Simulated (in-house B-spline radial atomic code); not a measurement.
**Sg: binding energies from hole states**

How tightly is each shell of Sg bound, and how much do the other electrons relax when one leaves?

The numbers are computed with in-house B-spline radial atomic code version 1 (Dirac-Coulomb relativistic LDA (MacDonald-Vosko exchange, VWN5), spherical fractional occupations, Fermi nucleus, basis-set limit), except any that are marked as measured or tabulated.

### 1 The atom as given

- element: seaborgium (Z = 106)
- charge: 0
- electrons: 106
- configuration: [Rn] 5f14 6d4 7s2
- Hamiltonian: Dirac-Coulomb
- nucleus: Fermi, rms radius 5.967 fm

The outer shells:

[Rn] 5f14 6d4 7s2
```
[Rn] core
5f [↑↓][↑↓][↑↓][↑↓][↑↓][↑↓][↑↓]
6d [↑ ][↑ ][↑ ][↑ ][  ]
7s [↑↓]
```

The boxes only draw the filling; these runs are spin-restricted and spherical.

### 2 The parent atom

Input settings:

```ini
Z = 106
electrons = 106.0
configuration = [Rn] 5f14 6d4 7s2
hamiltonian = dirac
method = lda_x_rel,vwn
spin_polarised = False
nucleus = fermi
rms_radius = 5.966643181944908
mass_number = 269
atomic_mass = 269.128495
speed_of_light = 137.035999084
```

The program writes no log. Results of the run, from its result record (rounded, main fields):

```text
{
  "status": "converged",
  "scf [iteration, energy, orbital gradient]": [
    [1, -40600.1706778, 4.21],
    [2, -40604.6149014, 0.461],
    [3, -40607.7609331, 0.123],
    [4, -40608.2034256, 0.0629],
    [5, -40608.1309575, 0.0535],
    [6, -40608.2208043, 0.0278],
    [7, -40608.2510812, 0.00268],
    [8, -40608.2514548, 0.000453],
    [9, -40608.2514677, 7.64e-05],
    [10, -40608.2514682, 3.86e-06],
    [11, -40608.2514682, 4.35e-07]
  ],
  "energy [hartree]": {"total": -40608.2514682, "kinetic": 54436.7292161, "nuclear": -109333.462234, "coulomb": 14778.6414668, "xc": -490.159917185},
  "qed [hartree]": {"self_energy": 64.382, "uehling": -20.5157, "wichmann_kroll": 1.253093},
  "recoil [hartree]": 0.04279719,
  "orbitals [hartree, bohr; first row names the columns]": [
    ["name", "occ", "eps", "<r>", "<r^2>", "<1/r>", "r_max", "density_at_nucleus", "small_component", "self_energy", "hyperfine_A/g_I (MHz)"],
    ["1s1/2", 2.0, -6015.1947, 0.010947, 0.00017246, 161.44, 0.0061304, 6483500.0, 0.17746, 23.39, 963070000.0],
    ["2s1/2", 2.0, -1190.8653, 0.044965, 0.0024738, 42.392, 0.038684, 1290400.0, 0.043192, 4.3285, 175380000.0],
    ["2p1/2", 2.0, -1156.6866, 0.035476, 0.0016343, 42.587, 0.026166, 221690.0, 0.043571, 0.97937, 64417000.0],
    ["2p3/2", 4.0, -869.22675, 0.047734, 0.0027822, 26.815, 0.03707, "-", 0.034313, 0.55266, 2570200.0],
    ["3s1/2", 2.0, -314.06604, 0.11815, 0.01616, 15.096, 0.11035, 317120.0, 0.015122, 1.0291, 42488000.0],
    ["3p1/2", 2.0, -297.84085, 0.10979, 0.014235, 15.059, 0.10095, 61533.0, 0.015151, 0.27416, 16345000.0],
    ["3p3/2", 4.0, -229.10396, 0.13164, 0.020194, 10.847, 0.12222, "-", 0.012388, 0.16492, 651970.0],
    ["3d3/2", 4.0, -203.84863, 0.11246, 0.014853, 10.76, 0.092729, "-", 0.012308, 0.0043203, 348970.0],
    ["3d5/2", 6.0, -191.21488, 0.1186, 0.016391, 10.055, 0.098109, "-", 0.011691, 0.029068, 124560.0],
    ["4s1/2", 2.0, -86.597763, 0.25386, 0.072983, 6.4665, 0.24415, 91313.0, 0.0057956, 0.29402, 12190000.0],
    ["4p1/2", 2.0, -78.845181, 0.24983, 0.071301, 6.3721, 0.23865, 17830.0, 0.0057098, 0.076382, 4641600.0],
    ["4p3/2", 4.0, -59.677913, 0.29063, 0.095994, 4.9278, 0.27823, "-", 0.0046362, 0.045767, 183800.0],
    ["4d3/2", 4.0, -47.560138, 0.28258, 0.091985, 4.7648, 0.26408, "-", 0.0044224, 0.002253, 92608.0],
    ["4d5/2", 6.0, -44.269018, 0.29387, 0.09924, 4.5136, 0.27468, "-", 0.0041882, 0.0083939, 32843.0],
    ["5s1/2", 2.0, -20.992155, 0.50795, 0.2889, 2.9739, 0.49026, 26529.0, 0.0021172, 0.085236, 3537800.0],
    ["5p1/2", 2.0, -17.64596, 0.51926, 0.30327, 2.8661, 0.49701, 4996.3, 0.0020106, 0.021188, 1293500.0],
    ["5p3/2", 4.0, -12.385383, 0.60292, 0.40835, 2.3023, 0.57373, "-", 0.0015813, 0.012376, 49905.0],
    ["4f5/2", 6.0, -28.223699, 0.27399, 0.086896, 4.2944, 0.22618, "-", 0.0038484, -0.001628, 17758.0],
    ["4f7/2", 8.0, -27.27468, 0.2793, 0.090146, 4.2002, 0.2307, "-", 0.0037512, 0.0013623, 9284.4],
    ["5d3/2", 4.0, -7.5065609, 0.64749, 0.47599, 2.0915, 0.59899, "-", 0.0013497, 0.00059553, 21972.0],
    ["5d5/2", 6.0, -6.7370502, 0.67468, 0.51669, 1.9867, 0.62207, "-", 0.0012576, 0.0019983, 7663.0],
    ["6s1/2", 2.0, -3.2855239, 1.088, 1.3216, 1.2623, 1.0043, 5705.9, 0.00055132, 0.018322, 760710.0],
    ["6p1/2", 2.0, -2.2014927, 1.1868, 1.5818, 1.1424, 1.0704, 932.79, 0.00046099, 0.0039451, 241190.0],
    ["6p3/2", 4.0, -1.291199, 1.4493, 2.3665, 0.89734, 1.28, "-", 0.00030857, 0.0019648, 7934.1],
    ["5f5/2", 6.0, -1.1634192, 0.85279, 0.86323, 1.5424, 0.69785, "-", 0.00080273, -0.0002381, 2651.6],
    ["5f7/2", 8.0, -1.0271623, 0.87708, 0.91546, 1.4983, 0.71251, "-", 0.00076521, 0.00020179, 1352.1],
    ["6d3/2", 1.6, -0.17770691, 2.2236, 5.9162, 0.58751, 1.6764, "-", 0.00012999, 4.2387e-05, 1573.5],
    ["6d5/2", 2.4, -0.12653392, 2.4543, 7.2895, 0.53342, 1.7992, "-", 0.00010675, 0.00012481, 479.55],
    ["7s1/2", 2.0, -0.25726092, 3.0036, 10.24, 0.42216, 2.5397, 588.14, 6.7017e-05, 0.0018884, 78407.0]
  ],
  "sum_r [bohr^k]": {"-1": 1031.948, "1": 60.49862, "2": 86.23537},
  "density_at_nucleus [bohr^-3]": 17044180.0
}
```

It took 2.3 s on 1 thread, shared host.

### 3 The 1s hole

Settings: those of step 2 with these lines changed.

```diff
@@ -1,4 +1,4 @@
 Z = 106
-electrons = 106.0
-configuration = [Rn] 5f14 6d4 7s2
+electrons = 105.0
+configuration = 1s1 2s2 2p6 3s2 3p6 3d10 4s2 4p6 4d10 4f14 5s2 5p6 5d10 5f14 6s2 6p6 6d4 7s2
 hamiltonian = dirac
```

Results of the run:

```text
{
  "status": "converged",
  "scf [iteration, energy, orbital gradient]": [
    [1, -34550.2081379, 1.71],
    [2, -34551.0909654, 0.125],
    [3, -34551.7388637, 0.0575],
    [4, -34551.7723584, 0.0234],
    [5, -34551.7720332, 0.00822],
    [6, -34551.7724026, 0.00859],
    [7, -34551.7750053, 0.00067],
    [8, -34551.7750276, 4.83e-05],
    [9, -34551.7750276, 2.46e-06],
    [10, -34551.7750276, 2.65e-07]
  ],
  "energy [hartree]": {"total": -34551.7750276, "kinetic": 45152.735355, "nuclear": -93476.6723697, "coulomb": 14257.2699906, "xc": -485.108003525},
  "qed [hartree]": {"self_energy": 41.63091, "uehling": -12.89775, "wichmann_kroll": 0.786675},
  "recoil [hartree]": 0.03986833,
  "orbitals [hartree, bohr; first row names the columns]": [
    ["name", "occ", "eps", "<r>"],
    ["1s1/2", 1.0, -6097.9996, 0.010885],
    ["2s1/2", 2.0, -1215.2911, 0.044533],
    ["2p1/2", 2.0, -1187.2809, 0.034951],
    ["2p3/2", 4.0, -888.9251, 0.047236],
    ["3s1/2", 2.0, -322.00265, 0.1169],
    ["3p1/2", 2.0, -306.996, 0.10826],
    ["3p3/2", 4.0, -235.56096, 0.13013],
    ["3d3/2", 4.0, -210.05628, 0.11106],
    ["3d5/2", 6.0, -196.85376, 0.11725],
    ["4s1/2", 2.0, -89.551873, 0.25087],
    ["4p1/2", 2.0, -82.067904, 0.24614],
    ["4p3/2", 4.0, -62.074467, 0.28683],
    ["4d3/2", 4.0, -49.770777, 0.2785],
    ["4d5/2", 6.0, -46.311679, 0.28982],
    ["4f5/2", 6.0, -29.972711, 0.26968],
    ["4f7/2", 8.0, -28.970009, 0.27501],
    ["5s1/2", 2.0, -22.188252, 0.50077],
    ["5p1/2", 2.0, -18.880584, 0.51019],
    ["5p3/2", 4.0, -13.348998, 0.59311],
    ["5d3/2", 4.0, -8.3531175, 0.63483],
    ["5d5/2", 6.0, -7.5335842, 0.66172],
    ["5f5/2", 6.0, -1.7711762, 0.81991],
    ["5f7/2", 8.0, -1.6202849, 0.84195],
    ["6s1/2", 2.0, -3.8482745, 1.064],
    ["6p1/2", 2.0, -2.7429483, 1.1515],
    ["6p3/2", 4.0, -1.7475881, 1.399],
    ["6d3/2", 1.6, -0.53480657, 1.9633],
    ["6d5/2", 2.4, -0.46569797, 2.1068],
    ["7s1/2", 2.0, -0.55162784, 2.714]
  ],
  "sum_r [bohr^k]": {"-1": 882.1713, "1": 57.50129, "2": 72.47519},
  "energy_minus_base [hartree]": 6056.47644
}
```

It took 1.9 s on 1 thread, shared host.

energy_minus_base is the energy less that of the reference run.

Radial density 4πr²n(r) and radial functions P(r) = rR(r):

```csv
r (bohr),4πr²n,1s1/2,6d5/2
0.00150,48.79,4.9763,0.0000
0.00238,73.07,6.1035,0.0001
0.00377,97.95,7.0829,0.0004
0.00598,112.8,7.5458,0.0014
0.00947,112.3,7.0218,0.0048
0.0150,122.9,5.2788,0.0149
0.0238,180.1,2.8240,0.0418
0.0377,209.7,0.8880,0.0971
0.0598,176.8,0.1195,0.1638
0.0948,215.6,0.0043,0.1358
0.150,151.6,0.0000,-0.0904
0.238,165.0,0.0000,-0.2257
0.378,74.40,0.0000,0.1400
0.599,62.25,0.0000,0.3191
0.949,29.52,0.0000,-0.2663
1.50,10.28,0.0000,-0.7459
2.38,3.078,0.0000,-0.6210
3.78,0.5832,0.0000,-0.2575
5.99,0.01852,0.0000,-0.0453
9.50,3.375e-05,0.0000,-0.0022
```

On the record's full grid the radial density has clear maxima near r = 0.0075, 0.038, 0.095, 0.24 bohr.

### 4 The 2s hole

Settings: those of step 3 with these lines changed.

```diff
@@ -2,3 +2,3 @@
 electrons = 105.0
-configuration = 1s1 2s2 2p6 3s2 3p6 3d10 4s2 4p6 4d10 4f14 5s2 5p6 5d10 5f14 6s2 6p6 6d4 7s2
+configuration = 1s2 2s1 2p6 3s2 3p6 3d10 4s2 4p6 4d10 4f14 5s2 5p6 5d10 5f14 6s2 6p6 6d4 7s2
 hamiltonian = dirac
```

Results of the run:

```text
{
  "status": "converged",
  "scf [iteration, energy, orbital gradient]": [
    [1, -39406.56499, 4.46],
    [2, -39409.5094899, 0.267],
    [3, -39410.101397, 0.128],
    [4, -39410.1342761, 0.053],
    [5, -39410.1348788, 0.00729],
    [6, -39410.1340173, 0.00939],
    [7, -39410.1371935, 0.00081],
    [8, -39410.1372247, 0.000133],
    [9, -39410.1372255, 3.02e-06],
    [10, -39410.1372255, 2.3e-07]
  ],
  "energy [hartree]": {"total": -39410.1372255, "kinetic": 52277.6170832, "nuclear": -105627.330018, "coulomb": 14420.8790182, "xc": -481.30330851},
  "qed [hartree]": {"self_energy": 60.26145, "uehling": -19.1496, "wichmann_kroll": 1.17554},
  "recoil [hartree]": 0.04089425,
  "orbitals [hartree, bohr; first row names the columns]": [
    ["name", "occ", "eps", "<r>"],
    ["1s1/2", 2.0, -6039.5118, 0.010939],
    ["2s1/2", 1.0, -1205.3906, 0.044815],
    ["2p1/2", 2.0, -1173.0519, 0.03533],
    ["2p3/2", 4.0, -882.91458, 0.047517],
    ["3s1/2", 2.0, -320.01824, 0.1174],
    ["3p1/2", 2.0, -304.39442, 0.10892],
    ["3p3/2", 4.0, -234.38858, 0.13059],
    ["3d3/2", 4.0, -209.94103, 0.11121],
    ["3d5/2", 6.0, -196.85982, 0.11734],
    ["4s1/2", 2.0, -89.025453, 0.25174],
    ["4p1/2", 2.0, -81.395245, 0.24733],
    ["4p3/2", 4.0, -61.777858, 0.28764],
    ["4d3/2", 4.0, -49.749187, 0.27871],
    ["4d5/2", 6.0, -46.324839, 0.28992],
    ["4f5/2", 6.0, -30.063015, 0.26943],
    ["4f7/2", 8.0, -29.057925, 0.27475],
    ["5s1/2", 2.0, -22.043135, 0.50236],
    ["5p1/2", 2.0, -18.701798, 0.51247],
    ["5p3/2", 4.0, -13.274182, 0.59472],
    ["5d3/2", 4.0, -8.3525943, 0.63513],
    ["5d5/2", 6.0, -7.5413162, 0.66176],
    ["5f5/2", 6.0, -1.7901743, 0.8181],
    ["5f7/2", 8.0, -1.6385643, 0.84001],
    ["6s1/2", 2.0, -3.8204895, 1.0678],
    ["6p1/2", 2.0, -2.712544, 1.1577],
    ["6p3/2", 4.0, -1.7382537, 1.4031],
    ["6d3/2", 1.6, -0.53679477, 1.9615],
    ["6d5/2", 2.4, -0.46810928, 2.1031],
    ["7s1/2", 2.0, -0.54866865, 2.7236]
  ],
  "sum_r [bohr^k]": {"-1": 996.9484, "1": 57.51382, "2": 72.59927},
  "energy_minus_base [hartree]": 1198.11424
}
```

Run time: 1.9 s. Hardware: 1 thread, shared host.

### 5 The 2p1/2 hole

In configurations, a minus sign after the shell means j = l − 1/2 and a plus sign j = l + 1/2; the count of electrons follows.

Input settings:

```ini
Z = 106
electrons = 105.0
configuration = 1s2 2s2 2p-1 2p+4 3s2 3p6 3d10 4s2 4p6 4d10 4f14 5s2 5p6 5d10 5f14 6s2 6p6 6d4 7s2
hamiltonian = dirac
method = lda_x_rel,vwn
spin_polarised = False
nucleus = fermi
rms_radius = 5.966643181944908
mass_number = 269
atomic_mass = 269.128495
speed_of_light = 137.035999084
```

Results of the run:

```text
{
  "status": "converged",
  "scf [iteration, energy, orbital gradient]": [
    [1, -39438.7835549, 3.31],
    [2, -39441.0823319, 0.239],
    [3, -39441.6871421, 0.118],
    [4, -39441.719873, 0.0475],
    [5, -39441.7201732, 0.00754],
    [6, -39441.7194386, 0.00947],
    [7, -39441.7226564, 0.000779],
    [8, -39441.7226856, 0.000111],
    [9, -39441.7226861, 1.57e-06],
    [10, -39441.7226861, 6.33e-08]
  ],
  "energy [hartree]": {"total": -39441.7226861, "kinetic": 52313.8024988, "nuclear": -105664.756647, "coulomb": 14388.6366442, "xc": -479.405181948},
  "qed [hartree]": {"self_energy": 63.65679, "uehling": -20.23422, "wichmann_kroll": 1.231255},
  "recoil [hartree]": 0.04582079,
  "orbitals [hartree, bohr; first row names the columns]": [
    ["name", "occ", "eps", "<r>"],
    ["1s1/2", 2.0, -6045.6866, 0.010938],
    ["2s1/2", 2.0, -1207.2481, 0.044767],
    ["2p1/2", 1.0, -1176.4173, 0.035257],
    ["2p3/2", 4.0, -884.87612, 0.047436],
    ["3s1/2", 2.0, -320.32691, 0.11732],
    ["3p1/2", 2.0, -304.90558, 0.10879],
    ["3p3/2", 4.0, -234.73525, 0.13046],
    ["3d3/2", 4.0, -210.04073, 0.11114],
    ["3d5/2", 6.0, -196.91105, 0.11729],
    ["4s1/2", 2.0, -89.101313, 0.25161],
    ["4p1/2", 2.0, -81.520487, 0.2471],
    ["4p3/2", 4.0, -61.86401, 0.28741],
    ["4d3/2", 4.0, -49.773458, 0.2786],
    ["4d5/2", 6.0, -46.335889, 0.28984],
    ["4f5/2", 6.0, -30.038561, 0.2695],
    ["4f7/2", 8.0, -29.03393, 0.27482],
    ["5s1/2", 2.0, -22.062996, 0.50213],
    ["5p1/2", 2.0, -18.734225, 0.51205],
    ["5p3/2", 4.0, -13.295996, 0.59426],
    ["5d3/2", 4.0, -8.3573025, 0.63491],
    ["5d5/2", 6.0, -7.5428509, 0.66163],
    ["5f5/2", 6.0, -1.7852239, 0.81858],
    ["5f7/2", 8.0, -1.6337723, 0.84053],
    ["6s1/2", 2.0, -3.8238905, 1.0673],
    ["6p1/2", 2.0, -2.7178213, 1.1565],
    ["6p3/2", 4.0, -1.7411156, 1.4019],
    ["6d3/2", 1.6, -0.53670717, 1.9612],
    ["6d5/2", 2.4, -0.46779283, 2.1034],
    ["7s1/2", 2.0, -0.54897596, 2.7225]
  ],
  "sum_r [bohr^k]": {"-1": 997.3331, "1": 57.5116, "2": 72.5722},
  "energy_minus_base [hartree]": 1166.52878
}
```

Wall time 1.9 s (1 thread, shared host).

[end of part 1 of 2]
